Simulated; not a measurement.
**CdS (4H polytype type): Wannier inputs, tried as typed**

Does this Wannier input for CdS (4H polytype type) end well? It is run as it stands.

Program: an electronic-structure code. Level of theory: plane waves, PAW; settings as the input shows. These are calculated values, not measurements.

3 further runs of the same task are left out: 3 that didn't finish.

### 1 The structure to begin with

The structure is hexagonal, space group P6_3mc (No. 186). Conventional cell: a = 4.161 Å, b = 4.161 Å, c = 13.554 Å, α = 90.00°, β = 90.00°, γ = 120.00°. Around Cd (site symmetry 3m) lie 4 S at 2.54 to 2.55 Å. Cd (site symmetry 3m) has 4 S at 2.55 Å as nearest neighbours. Around S (site symmetry 3m) lie 4 Cd at 2.55 Å. S (site symmetry 3m) is surrounded by 4 Cd at 2.54 to 2.55 Å.

As a file:

```cif
data_structure
_symmetry_space_group_name_H-M 'P6_3mc'
_symmetry_Int_Tables_number 186
_cell_length_a 4.1606
_cell_length_b 4.1606
_cell_length_c 13.5542
_cell_angle_alpha 90.000
_cell_angle_beta 90.000
_cell_angle_gamma 120.000
_cell_volume 203.20
loop_
_atom_site_label
_atom_site_type_symbol
_atom_site_symmetry_multiplicity
_atom_site_Wyckoff_symbol
_atom_site_fract_x
_atom_site_fract_y
_atom_site_fract_z
_atom_site_occupancy
Cd1 Cd 2 a 0.00000 0.00000 0.99965 1
Cd2 Cd 2 b 0.33333 0.66667 0.24989 1
S1 S 2 a 0.00000 0.00000 0.18764 1
S2 S 2 b 0.33333 0.66667 0.43782 1
```

Cell and atoms come from an earlier r2SCAN relaxation.

### 2 Try 1

Input file input.yaml:

```yaml
crystal:
  lattice:
    - [4.1605991063, 0.0, 0.0]
    - [-2.0802995531, 3.603184521, 0.0]
    - [0.0, 0.0, 13.5541938596]
  atoms:
    - { symbol: Cd, position: [0.0, 0.0, -0.0003495472] }
    - { symbol: Cd, position: [0.3333333333, 0.6666666667, 0.2498897453] }
    - { symbol: Cd, position: [0.0, 0.0, 0.4996504528] }
    - { symbol: Cd, position: [0.6666666667, 0.3333333333, 0.7498897453] }
    - { symbol: S, position: [0.0, 0.0, 0.1876440827] }
    - { symbol: S, position: [0.3333333333, 0.6666666667, 0.4378157192] }
    - { symbol: S, position: [0.0, 0.0, 0.6876440827] }
    - { symbol: S, position: [0.6666666667, 0.3333333333, 0.9378157192] }
kpoints:
  mp_grid: { grid: [6, 6, 2] }
  band_path:
    path:
      - [[0.0, 0.0, 0.0], [0.5, -6.319222327124e-18, -4.908477202459e-35], [0.3333333333333, 0.3333333333333, 1.864537790367e-34], [0.0, 0.0, 0.0], [7.93333613183e-52, -3.966668065915e-52, 0.5], [0.5, -6.319222327124e-18, 0.5], [0.3333333333333, 0.3333333333333, 0.5], [7.93333613183e-52, -3.966668065915e-52, 0.5]]
      - [[0.5, -6.319222327124e-18, 0.5], [0.5, -6.319222327124e-18, -4.908477202459e-35]]
      - [[0.3333333333333, 0.3333333333333, 0.5], [0.3333333333333, 0.3333333333333, 1.864537790367e-34]]
    npoints: 10
hamiltonian:
  xc: pbe
scf:
  occupations: { method: fixed }
  n_extra_bands: 32
output:
  forces: false
  stress: false
  eigenvalues: true
  wannier:
    kmesh: [6, 6, 2]
    projections: [{ species: Cd, l: d, shell: 4 }, { species: S, l: p, shell: 3 }]
    minimise: true
    write_hr: true
    conv_tol: 1.0e-08
    max_iter: 1000
    disentanglement: { window: [-15.61, 15.45], frozen_window: [4.93, 8.66] }
  write_density: true
  write_potential: true
  elf: true
  volumetric_format: npy
```

Run with:

```bash
> dft run input.yaml --threads 4 --pin off --max-ram 5529MiB --backend cpu --events-out ev --progress --plain --runs-dir out
```

The program printed:

```text
Warning: RAYON_NUM_THREADS=4 ignored (pool sized by the plan → 4); use --threads N
scf.n_extra_bands = 32 over 52 filled bands (N_el = 104.0): the run solves 84 bands
Engine: dft, aarch64-unknown-linux-gnu
Pseudopotentials: kind: paw
Pseudopotential: Cd, paw, valence charge 20, recommended cutoff 420 eV (normal), Cd.paw
Pseudopotential: S, paw, valence charge 6, recommended cutoff 420 eV (normal), S.paw
Functional definition: PBE
  parameter kappa = 0.804
  parameter beta = 0.06672455060314922
  exchange = pbe_x(kappa = kappa, mu = beta*pi^2/3)
  correlation = pbe_c(beta = beta)
Crystal: 8 atoms, lattice volume = 203.196 Å³
Basis set: ecut = 420 eV, 3903 PW (Γ)
Bands: 84, of which v1, the nominal top of the filled ones, is band 52 counted from 1 (51 counted from 0)
Symmetry: 12 space group operations
Space group: P63mc (ITA 186), of the structure as read, at distance tolerance 5.9e-5 Å
k-points: 14 of 72
Non-local potential: Cd, projectors of the file, l = 0: 3, l = 1: 2, l = 2: 2, l = 3: 1
Non-local potential: S, projectors of the file, l = 0: 2, l = 1: 2, l = 2: 2
PAW form: soft (Blöchl's): semilocal exchange-correlation on the pseudo side does not see the compensation charge
PAW one-centre angular grid: Cd, 590 points (default); XC on 64 Gauss nodes
PAW one-centre angular grid: S, 110 points (default); XC on 64 Gauss nodes
Initial density: superposition of atomic densities (neutral atoms: chi_scale 0, normalization atom), corrected by the library's trained network
Initial wavefunctions: pseudopotential atomic-orbital guess
Functional: x = pbe(κ = 0.804, μ = 0.2195149727645171), c = pbe(β = 0.06672455060314922)
SCF iter   1: F=—  HF=-36631.291732 eV  |F-HF|=—  |Δ(HF+E_count)|=         —  Δρ=6.05e-4  dr2=1.19e-3  ethr=1.77e-3  ⟨swp⟩=5.0  Hψ=3744  notcnv=0  defer=419
preconditioner: auto → Resta (q_TF=auto, 2.440 Å⁻¹)  ε∞=3.1  [insulator: Δε(μ)=1.126 eV  Ē_g=15.362 eV  n_scr=52 (ndim 8)  ℏωp=22.1 eV  f_vac=0.137  ε∞_Penn≈3.1]
SCF iter   2: F=—  HF=-36631.293958 eV  |F-HF|=—  |Δ(HF+E_count)|=   2.23e-3  Δρ=2.81e-4  dr2=1.72e-4  ethr=1.14e-6  ⟨swp⟩=3.1  Hψ=2193  notcnv=0  defer=419
SCF iter   3: F=—  HF=-36631.294088 eV  |F-HF|=—  |Δ(HF+E_count)|=   1.30e-4  Δρ=1.04e-4  dr2=1.85e-5  ethr=1.66e-7  ⟨swp⟩=2.1  Hψ=1335  notcnv=0  defer=419
SCF iter   4: F=—  HF=-36631.293908 eV  |F-HF|=—  |Δ(HF+E_count)|=   1.81e-4  Δρ=4.16e-5  dr2=3.40e-6  ethr=1.78e-8  ⟨swp⟩=2.2  Hψ=1314  notcnv=0  defer=366
SCF iter   5: F=—  HF=-36631.293917 eV  |F-HF|=—  |Δ(HF+E_count)|=   9.03e-6  Δρ=8.17e-6  dr2=2.18e-7  ethr=3.27e-9  ⟨swp⟩=2.0  Hψ=1314  notcnv=0  defer=384
SCF iter   6: F=-36631.293917 eV  HF=-36631.293917 eV  |F-HF|=2.99e-8  |Δ(HF+E_count)|=   3.38e-7  Δρ=3.13e-6  dr2=2.96e-8  ethr=9.62e-11  ⟨swp⟩=13.1  Hψ=6644  notcnv=0
SCF 1 converged in 6 iterations: F = -36631.293917 eV  dr2 = 2.96e-8
NSCF: frozen V_eff on 93 k-points
NSCF: frozen V_eff on 17 k-points
the Wannier pass solved 17 of the 72 points of its mesh, and has the states at the others by symmetry: states obtained by the crystal's operations at points that were solved too leave a residual of 6.13e-13 eV (read by the count's bands and the next), within 6.67e-6 eV
SCF converged after 6 iterations
Free energy (F): -36631.293917 eV
Harris-Foulkes:  -36631.293917 eV  (|F-HF|=2.99e-8)
Internal energy: -36631.293917 eV  (E = F + TS)
E sigma→0 (E₀):  -36631.293917 eV
Fermi energy:    6.580407 eV
--- Per-component energies (eV) ---
  E_band       = -2054.387815
  E_kinetic    = 2445.799292
  E_local      = -16198.647001  (includes V_loc(G=0)·N_el)
  E_nonlocal   = 248.717663
  E_hartree    = 7433.373267
  E_xc         = -1094.792492
  E_vxc        = -1235.372039  (∫ρ·V_xc dr)
  E_paw        = -18735.383167  (= ΣΔE_a)
  E_vpaw       = -2181.645346  (= ΣTr[D̂ρ^β])
  E_aug_tail   = 0.000063  (compensation charges beyond the density's cutoff)
  E_ewald      = -10730.361543
  E_smearing   = -0.000000  (= −TS)
  E_closure    = -0.000000  (closes the sum)
  Σ components = -36631.293917   (vs F -36631.293917, Δ=0.00e0)
--- Band table (eV; the first three rows and the last of 14) ---
  k-point 0: bands = ["-94.6753", "-94.6753", "-94.6694", "-94.6694", "-55.7477", "-55.7477", "-55.7475", "-55.7475", "-55.7475", "-55.7475", "-55.7419", "-55.7419", "-55.7417", "-55.7417", "-55.7417", "-55.7417", "-5.6439", "-5.4389", "-5.4359", "-5.2347", "-1.0492", "-1.0468", "-1.0468", "-1.0049", "-1.0049", "-0.9861", "-0.9861", "-0.9496", "-0.9496", "-0.8200", "-0.8170", "-0.6250", "-0.6250", "-0.6145", "-0.6145", "-0.5846", "-0.5846", "-0.5646", "-0.5646", "-0.2388", "2.3357", "4.1537", "4.1659", "5.8580", "5.8580", "6.2001", "6.2001", "6.2060", "6.2060", "6.5618", "6.5804", "6.5804", "7.7120", "9.2657", "9.4361", "9.4501", "12.7185", "12.8335", "13.0706", "13.0706", "13.2130", "13.3207", "13.3207", "13.6735", "13.6735", "13.8335", "13.8335", "14.1073", "16.8351", "16.8351", "17.0607", "17.0607", "17.1163", "17.6870", "17.9701", "18.3747", "18.3747", "18.8077", "18.8089", "18.8089", "18.9509", "19.9385", "19.9385", "20.2952"]
  k-point 1: bands = ["-94.6753", "-94.6753", "-94.6694", "-94.6694", "-55.7477", "-55.7477", "-55.7475", "-55.7475", "-55.7475", "-55.7475", "-55.7419", "-55.7419", "-55.7417", "-55.7417", "-55.7417", "-55.7417", "-5.5834", "-5.5834", "-5.2933", "-5.2933", "-1.0317", "-1.0317", "-1.0317", "-1.0317", "-0.9998", "-0.9998", "-0.9622", "-0.9622", "-0.9622", "-0.9622", "-0.6202", "-0.6202", "-0.6202", "-0.6202", "-0.5740", "-0.5740", "-0.5740", "-0.5740", "-0.4807", "-0.4807", "2.9126", "2.9126", "5.5685", "5.5685", "5.9563", "5.9563", "5.9563", "5.9563", "6.4657", "6.4657", "6.4657", "6.4657", "8.5676", "8.5676", "9.4824", "9.4824", "12.8619", "12.8619", "13.1961", "13.1961", "13.1961", "13.1961", "13.5538", "13.5538", "13.7380", "13.7380", "13.7380", "13.7380", "17.1529", "17.1529", "17.1529", "17.1529", "17.3924", "17.3924", "18.0956", "18.0956", "18.0956", "18.0956", "18.2714", "18.2714", "19.9082", "19.9082", "21.0677", "21.0677"]
  k-point 2: bands = ["-94.6753", "-94.6753", "-94.6694", "-94.6694", "-55.7477", "-55.7477", "-55.7476", "-55.7476", "-55.7475", "-55.7475", "-55.7419", "-55.7419", "-55.7418", "-55.7418", "-55.7417", "-55.7417", "-5.5529", "-5.3723", "-5.3694", "-5.1953", "-1.0185", "-1.0111", "-0.9766", "-0.9609", "-0.9591", "-0.9448", "-0.9411", "-0.9204", "-0.8968", "-0.7889", "-0.7822", "-0.6387", "-0.6322", "-0.6111", "-0.6034", "-0.5851", "-0.5809", "-0.5603", "-0.5554", "-0.1747", "2.5110", "3.9967", "4.0197", "4.9775", "5.2788", "5.5169", "5.5513", "5.6281", "5.9532", "5.9561", "6.3767", "6.3996", "8.8455", "9.9997", "10.1726", "10.3189", "12.0751", "12.1216", "12.5771", "13.0932", "13.2389", "13.4041", "13.5673", "13.8289", "14.0630", "14.0866", "14.1232", "14.4600", "15.5722", "16.2974", "17.0678", "17.3035", "17.4731", "17.9369", "18.0507", "18.8857", "18.9104", "19.0490", "19.3419", "19.5568", "19.8082", "20.3857", "20.6074", "20.8594"]
  k-point 13: bands = ["-94.6753", "-94.6753", "-94.6694", "-94.6694", "-55.7478", "-55.7478", "-55.7478", "-55.7478", "-55.7476", "-55.7476", "-55.7420", "-55.7420", "-55.7420", "-55.7420", "-55.7419", "-55.7419", "-5.1449", "-5.1449", "-5.1420", "-5.1420", "-0.9253", "-0.9253", "-0.8353", "-0.8353", "-0.8311", "-0.8311", "-0.8019", "-0.8019", "-0.6506", "-0.6506", "-0.6448", "-0.6448", "-0.6228", "-0.6228", "-0.5784", "-0.5784", "-0.0937", "-0.0937", "-0.0825", "-0.0825", "2.7481", "2.7481", "2.8066", "2.8066", "3.9862", "3.9862", "4.4727", "4.4727", "5.1549", "5.1549", "5.3094", "5.3094", "11.0492", "11.0492", "11.3068", "11.3068", "12.0403", "12.0403", "12.9164", "12.9164", "13.2877", "13.2877", "14.0367", "14.0367", "15.1893", "15.1893", "15.7930", "15.7930", "15.9335", "15.9335", "16.7708", "16.7708", "17.8727", "17.8727", "18.8077", "18.8077", "19.1982", "19.1982", "21.1943", "21.1943", "21.2302", "21.2302", "21.6665", "21.6665"]
Wannier search: line search 1 of at most 1000: gauge-dependent spread (as the search counts it) 3.2372589 Å², largest recent change 4.6e-1 Å² and fall left 8.5e-2 Å² against conv_tol 1.0e-8 Å², 0 stops escaped
WARN: <dir> by an estimate from the overlaps, the levels of the selected subspace lie 0.030 eV from the frozen bands on average, midway between mesh points. Up to 0.02 eV counts as a good interpolation. More projections, another frozen window or a finer output.wannier.kmesh can bring them closer
WARN: <dir> 1226 periodic images of 1210 elements of H(R) lie 4.88e-4 to 1.95e-3 Å beyond their element's nearest image, near the 9.77e-4 Å window within which an element is shared among its images; whether they share it moves the interpolated H(k) by 7.6e-2 eV (Frobenius norm, root mean square over the Brillouin zone); at the model's own mesh points H(k) does not change
```

It took 47 s on 4 threads of Arm Neoverse V2, shared host; peak memory 1.2 GiB.

The windows are typed on the program's own energy scale, on which the last band filled by count tops at 6.58 eV.

The head of wannier.spreads.toml:

```toml
omega_i_ang2 = 36.00758700180313
omega_d_ang2 = 0.02410318213187271
omega_od_ang2 = 2.5776089038740895
omega_total_ang2 = 38.60929908780909
least_projectability = 1.4972442265349985e-6
b_vectors_match_mmn = true
n_iter = 91
converged = true
rejected_fitted_steps = 0
dis_converged = true
dis_n_iter = 325
dis_n_moved = 0
dis_level_miss = 0.02972226934050645
```

The functions (centres in Å, on-site energies from the top of the filled bands):

| n | x | y | z | spread (Å²) | on-site (eV) | nearest atoms | distance (Å) |
| --- | --- | --- | --- | --- | --- | --- | --- |
| 1 | 0.002 | 0.002 | -0.028 | 0.611 | -7.007 | Cd1 | 0.02 |
| 2 | -0.003 | 0.001 | 0.011 | 0.586 | -7.090 | Cd1 | 0.02 |
| 3 | 0.000 | -0.005 | 0.009 | 0.583 | -7.095 | Cd1 | 0.01 |
| 4 | -0.007 | 0.021 | -0.006 | 0.608 | -7.035 | Cd1 | 0.02 |
| 5 | 0.008 | -0.020 | -0.007 | 0.605 | -7.042 | Cd1 | 0.02 |
| 6 | 0.000 | 2.404 | 3.359 | 0.616 | -7.010 | Cd2 | 0.03 |
| 7 | 0.000 | 2.403 | 3.403 | 0.586 | -7.093 | Cd2 | 0.02 |
| 8 | 0.000 | 2.397 | 3.401 | 0.583 | -7.100 | Cd2 | 0.02 |
| 9 | 0.000 | 2.424 | 3.386 | 0.601 | -7.045 | Cd2 | 0.02 |
| 10 | 0.000 | 2.382 | 3.385 | 0.597 | -7.055 | Cd2 | 0.02 |
| 11 | -0.002 | -0.002 | 6.749 | 0.611 | -7.007 | Cd3 | 0.02 |
| 12 | 0.003 | -0.001 | 6.788 | 0.586 | -7.090 | Cd3 | 0.02 |
| 13 | 0.000 | 0.005 | 6.786 | 0.583 | -7.095 | Cd3 | 0.01 |
| 14 | 0.007 | -0.021 | 6.771 | 0.607 | -7.035 | Cd3 | 0.02 |
| 15 | -0.008 | 0.019 | 6.770 | 0.605 | -7.042 | Cd3 | 0.02 |
| 16 | 2.080 | 1.199 | 10.136 | 0.616 | -7.010 | Cd4 | 0.03 |
| 17 | 2.080 | 1.200 | 10.180 | 0.586 | -7.093 | Cd4 | 0.02 |
| 18 | 2.080 | 1.206 | 10.178 | 0.583 | -7.100 | Cd4 | 0.02 |
| 19 | 2.081 | 1.179 | 10.163 | 0.601 | -7.045 | Cd4 | 0.02 |
| 20 | 2.080 | 1.221 | 10.162 | 0.597 | -7.055 | Cd4 | 0.02 |
| 21 | 0.000 | 0.000 | 2.449 | 2.843 | -2.093 | S5 | 0.09 |
| 22 | -0.002 | -0.056 | 2.581 | 1.910 | -2.166 | S5 | 0.07 |
| 23 | 0.002 | 0.057 | 2.581 | 1.910 | -2.166 | S5 | 0.07 |
| 24 | 0.002 | 2.404 | 5.871 | 2.850 | -2.091 | S6 | 0.06 |
(8 more functions)

Along the path each interpolated band stays within 0.02, 0.02, 0.02, 0.02, 0.02, 0.03, 0.02, 0.02, 0.05, 0.04, 0.06, 0.02 and so on, 1.02 at most for the rest, eV of the nearest computed level, from the lowest band up; bands outside the frozen window needn't match, and between the mesh's points a coarse mesh lets the others stray too.

Misses of an eV or more mean that the model does not follow those bands.

The least projectability is 0.00: some state is hardly reached by the trial orbitals.

### 3 How the runs ended

| try | settings | ended | result | time |
| --- | --- | --- | --- | --- |
| 1 | PBE, 32 functions, 6×6×2, window -15.61 to 15.45 eV, frozen 4.93 to 8.66 eV | converged | spread 38.61 Å² | 47 s |

In words: 1 converged. These numbers test the settings; they aren't properties of the solid.
